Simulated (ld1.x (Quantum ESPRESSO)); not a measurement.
**Pseudopotential generation for gadolinium: TM, PBEsol**

Task: generate the file, and judge it by its errors in other configurations, its logarithmic derivatives, its ghosts and its cutoff.

Method: ld1.x (Quantum ESPRESSO) 7.5, PBEsol, scalar-relativistic.

**1. Starting point**

The settings as typed:

```json
{"element": "gadolinium (Gd, Z = 64)", "type": "norm-conserving Troullier–Martins (Kleinman–Bylander form)", "frozen core": "[Xe]", "valence charge": "10", "reference configuration": "4f7 5d1 6s2 6p0", "partial waves": "6s (bound): rc 2.45 bohr; 6p (bound, empty): rc 4.20 bohr; 5d (bound): rc 2.15 bohr; 4f (bound): rc 1.35 bohr", "local potential": "all-electron potential smoothed inside 3.35 bohr (lloc = -2)", "core correction": "not asked for"}
```

**2. The generation run**

Gd.in

```
 &input
   title='Gd', zed=64., rel=1, dft='PBESOL', iswitch=3,
   config='[Xe] 4f7 5d1 6s2 6p0',
   nld=4, rlderiv=4.55, eminld=-3.0, emaxld=5.0, deld=0.02
 /
 &inputp
   pseudotype=2, tm=.true., lloc=-2, rcloc=3.35,
   nlcc=.false.,
   file_pseudopw='Gd.UPF', file_wfcaegen='ae.wfc', file_wfcncgen='nc.wfc', file_beta='beta', file_chi='chi'
 /
4
6S  1  0   2.00   0.00  2.45  2.45  0.0
6P  2  1   0.00   0.00  4.20  4.20  0.0
5D  3  2   1.00   0.00  2.15  2.15  0.0
4F  4  3   7.00   0.00  1.35  1.35  0.0
 &test
   configts(1)='4f7 5d1 6s2 6p0'
 /
```

The run is started by

```sh
ld1.x < Gd.in > Gd.out
```

Output in Gd.out (without the banner and most projector matrices):

```text
     Program LD1 v.7.5
     --------------------------- All-electron run ----------------------------

     Gd
     scalar relativistic calculation

     atomic number is 64.00
     dft =PBESOL   lsd =0 sic =0 latt =0  beta=0.20 tr2=1.0E-14
     Exchange-correlation= PBESOL
                           (   1   4  10   8   0   0   0)
     mesh =1263 r(mesh) = 101.10069 a.u. xmin = -7.00 dx = 0.01250
     1 Ry =  13.60569312 eV, c = 137.03599908

     n l     nl                  e(Ry)          e(Ha)          e(eV)
     1 0     1S 1( 2.00)     -3681.1082     -1840.5541    -50084.0283
     2 0     2S 1( 2.00)      -607.8238      -303.9119     -8269.8645
     2 1     2P 1( 6.00)      -540.9448      -270.4724     -7359.9289
     3 0     3S 1( 2.00)      -134.7338       -67.3669     -1833.1461
     3 1     3P 1( 6.00)      -114.0191       -57.0095     -1551.3088
     4 0     4S 1( 2.00)       -27.1206       -13.5603      -368.9943
     4 1     4P 1( 6.00)       -20.2917       -10.1458      -276.0820
     3 2     3D 1(10.00)       -86.6671       -43.3336     -1179.1664
     5 0     5S 1( 2.00)        -3.6577        -1.8288       -49.7655
     5 1     5P 1( 6.00)        -2.0047        -1.0023       -27.2750
     4 2     4D 1(10.00)       -10.8480        -5.4240      -147.5952
     4 3     4F 1( 7.00)        -0.6418        -0.3209        -8.7323
     5 2     5D 1( 1.00)        -0.1878        -0.0939        -2.5545
     6 0     6S 1( 2.00)        -0.3049        -0.1525        -4.1484
     6 1     6P 1( 0.00)        -0.0966        -0.0483        -1.3144

     final scf error:  9.2E-15 reached in  33 iterations

     Etot =  -22534.555288 Ry,  -11267.277644 Ha, -306598.243909 eV

     Ekin =   24197.859601 Ry,   12098.929801 Ha,  329228.651965 eV
     Encl =  -54979.479472 Ry,  -27489.739736 Ha, -748033.925757 eV
     Eh   =    8736.374038 Ry,    4368.187019 Ha,  118864.424166 eV
     Exc  =    -489.309455 Ry,    -244.654727 Ha,   -6657.394283 eV

     normalization and overlap integrals

     s(1S/1S) =  1.000000  <r> =   0.0219  <r2> =    0.0007  r(max) =   0.0140
     s(2S/2S) =  1.000000  <r> =   0.0933  <r2> =    0.0103  r(max) =   0.0794
     s(2P/2P) =  1.000000  <r> =   0.0824  <r2> =    0.0083  r(max) =   0.0642
     s(3S/3S) =  1.000000  <r> =   0.2445  <r2> =    0.0683  r(max) =   0.2239
     s(3P/3P) =  1.000000  <r> =   0.2431  <r2> =    0.0685  r(max) =   0.2212
     s(4S/4S) =  1.000000  <r> =   0.5529  <r2> =    0.3451  r(max) =   0.5174
     s(4P/4P) =  1.000000  <r> =   0.5853  <r2> =    0.3896  r(max) =   0.5372
     s(3D/3D) =  1.000000  <r> =   0.2212  <r2> =    0.0575  r(max) =   0.1811
     s(5S/5S) =  1.000000  <r> =   1.3320  <r2> =    1.9961  r(max) =   1.1956
     s(5P/5P) =  1.000000  <r> =   1.5610  <r2> =    2.7705  r(max) =   1.3547
     s(4D/4D) =  1.000000  <r> =   0.6361  <r2> =    0.4694  r(max) =   0.5577
     s(4F/4F) =  1.000000  <r> =   0.8660  <r2> =    0.9897  r(max) =   0.5647
     s(5D/5D) =  1.000000  <r> =   2.8391  <r2> =    9.9858  r(max) =   1.9711
     s(6S/6S) =  1.000000  <r> =   3.9712  <r2> =   17.9125  r(max) =   3.3741
     s(6P/6P) =  1.000000  <r> =   5.5753  <r2> =   35.9320  r(max) =   4.5545

     ------------------------ End of All-electron run ------------------------

     --------------------- Generating NC pseudopotential ---------------------

      Generating local potential from pseudized AE potential:
      Matching radius rcloc =   3.3500
      Enforcing V''(0)=0 (lloc=-2)

      Local pseudo, rcloc= 3.374 Estimated cut-off energy=     2.76 Ry

      Wfc   6S  rcut= 2.438  Using Troullier-Martins method

      Wfc   6P  rcut= 4.225  Using Troullier-Martins method

      Wfc   5D  rcut= 2.151  Using Troullier-Martins method

      Wfc   4F  rcut= 1.338  Using Troullier-Martins method

     ------------------- End of pseudopotential generation -------------------

     [... the all-electron block is printed once more ...]


     Computing logarithmic derivative in   4.52622
     Message from routine run_pseudo:
     Warning: convergence not achieved
     Computing logarithmic derivative in   4.52622
     Computing the partial wave expansion
     R is outside the sphere for l=    0 j= 0.00
     R is outside the sphere for l=    1 j= 0.00
     R is outside the sphere for l=    2 j= 0.00
     R is outside the sphere for l=    3 j= 0.00

     ---------------------- Testing the pseudopotential ----------------------

     Gd
     scalar relativistic calculation

     atomic number is 64.00   valence charge is 10.00
     dft =PBESOL   lsd =0 sic =0 latt =0  beta=0.20 tr2=1.0E-14
     mesh =1263 r(mesh) = 101.10069 xmin = -7.00 dx = 0.01250

     n l     nl             e AE (Ry)        e PS (Ry)    De AE-PS (Ry)
     4 3     4F   1( 7.00)       -0.64181       -0.64182        0.00000
     3 2     5D   1( 1.00)       -0.18776       -0.18775       -0.00000
     1 0     6S   1( 2.00)       -0.30490       -0.30490       -0.00000
     2 1     6P   1( 0.00)       -0.09660       -0.09660       -0.00000

     eps = 2.4E-12  iter =201

     Etot =  -22534.555288 Ry,  -11267.277644 Ha, -306598.243909 eV
     Etotps =   -68.110102 Ry,     -34.055051 Ha,    -926.685150 eV

     Ekin =     202.727689 Ry,     101.363845 Ha,    2758.250731 eV
     Encl =    -130.311146 Ry,     -65.155573 Ha,   -1772.973467 eV
     Ehrt =      66.428754 Ry,      33.214377 Ha,     903.809245 eV
     Ecxc =     -11.966673 Ry,      -5.983337 Ha,    -162.814883 eV
     Epseu=    -194.988727 Ry,     -97.494363 Ha,   -2652.956776 eV

     ---------------------- End of pseudopotential test ----------------------
```

Run time: 3.1 s. Hardware: 1 thread of Neoverse-V2, shared host. This counts the later configuration tests of the new file too.

Partial waves on a coarse radial grid (AE all-electron, PS pseudo):

| r (bohr) | 6p AE | 6p PS | 4f AE | 4f PS |
| --- | --- | --- | --- | --- |
| 0.210 | -0.0636 | 0.0014 | 0.4238 | 0.0893 |
| 0.420 | 0.1077 | 0.0058 | 0.9918 | 0.7300 |
| 0.630 | 0.0395 | 0.0132 | 1.0722 | 1.2300 |
| 0.840 | -0.0986 | 0.0238 | 0.9366 | 1.0553 |
| 1.050 | -0.1790 | 0.0378 | 0.7634 | 0.7798 |
| 1.260 | -0.1902 | 0.0555 | 0.6075 | 0.6075 |
| 1.470 | -0.1529 | 0.0771 | 0.4794 | 0.4794 |
| 1.680 | -0.0885 | 0.1027 | 0.3776 | 0.3776 |
| 1.890 | -0.0129 | 0.1326 | 0.2978 | 0.2978 |
| 2.100 | 0.0642 | 0.1664 | 0.2357 | 0.2357 |
| 2.310 | 0.1374 | 0.2035 | 0.1873 | 0.1873 |
| 2.520 | 0.2038 | 0.2429 | 0.1496 | 0.1496 |
| 2.730 | 0.2623 | 0.2832 | 0.1201 | 0.1201 |
| 2.940 | 0.3128 | 0.3225 | 0.0970 | 0.0970 |
| 3.150 | 0.3554 | 0.3592 | 0.0787 | 0.0787 |
| 3.360 | 0.3904 | 0.3915 | 0.0642 | 0.0642 |
| 3.570 | 0.4182 | 0.4184 | 0.0525 | 0.0525 |
| 3.780 | 0.4394 | 0.4394 | 0.0431 | 0.0431 |
| 3.990 | 0.4546 | 0.4546 | 0.0354 | 0.0354 |
| 4.200 | 0.4643 | 0.4643 | 0.0292 | 0.0292 |
| 4.410 | 0.4692 | 0.4692 | 0.0241 | 0.0241 |
| 4.620 | 0.4699 | 0.4699 | 0.0200 | 0.0200 |
| 4.830 | 0.4668 | 0.4668 | 0.0165 | 0.0165 |
| 5.040 | 0.4606 | 0.4606 | 0.0137 | 0.0137 |
| 5.250 | 0.4519 | 0.4519 | 0.0114 | 0.0114 |
| 5.460 | 0.4411 | 0.4411 | 0.0094 | 0.0094 |

(Continued in part 2 of 2.)
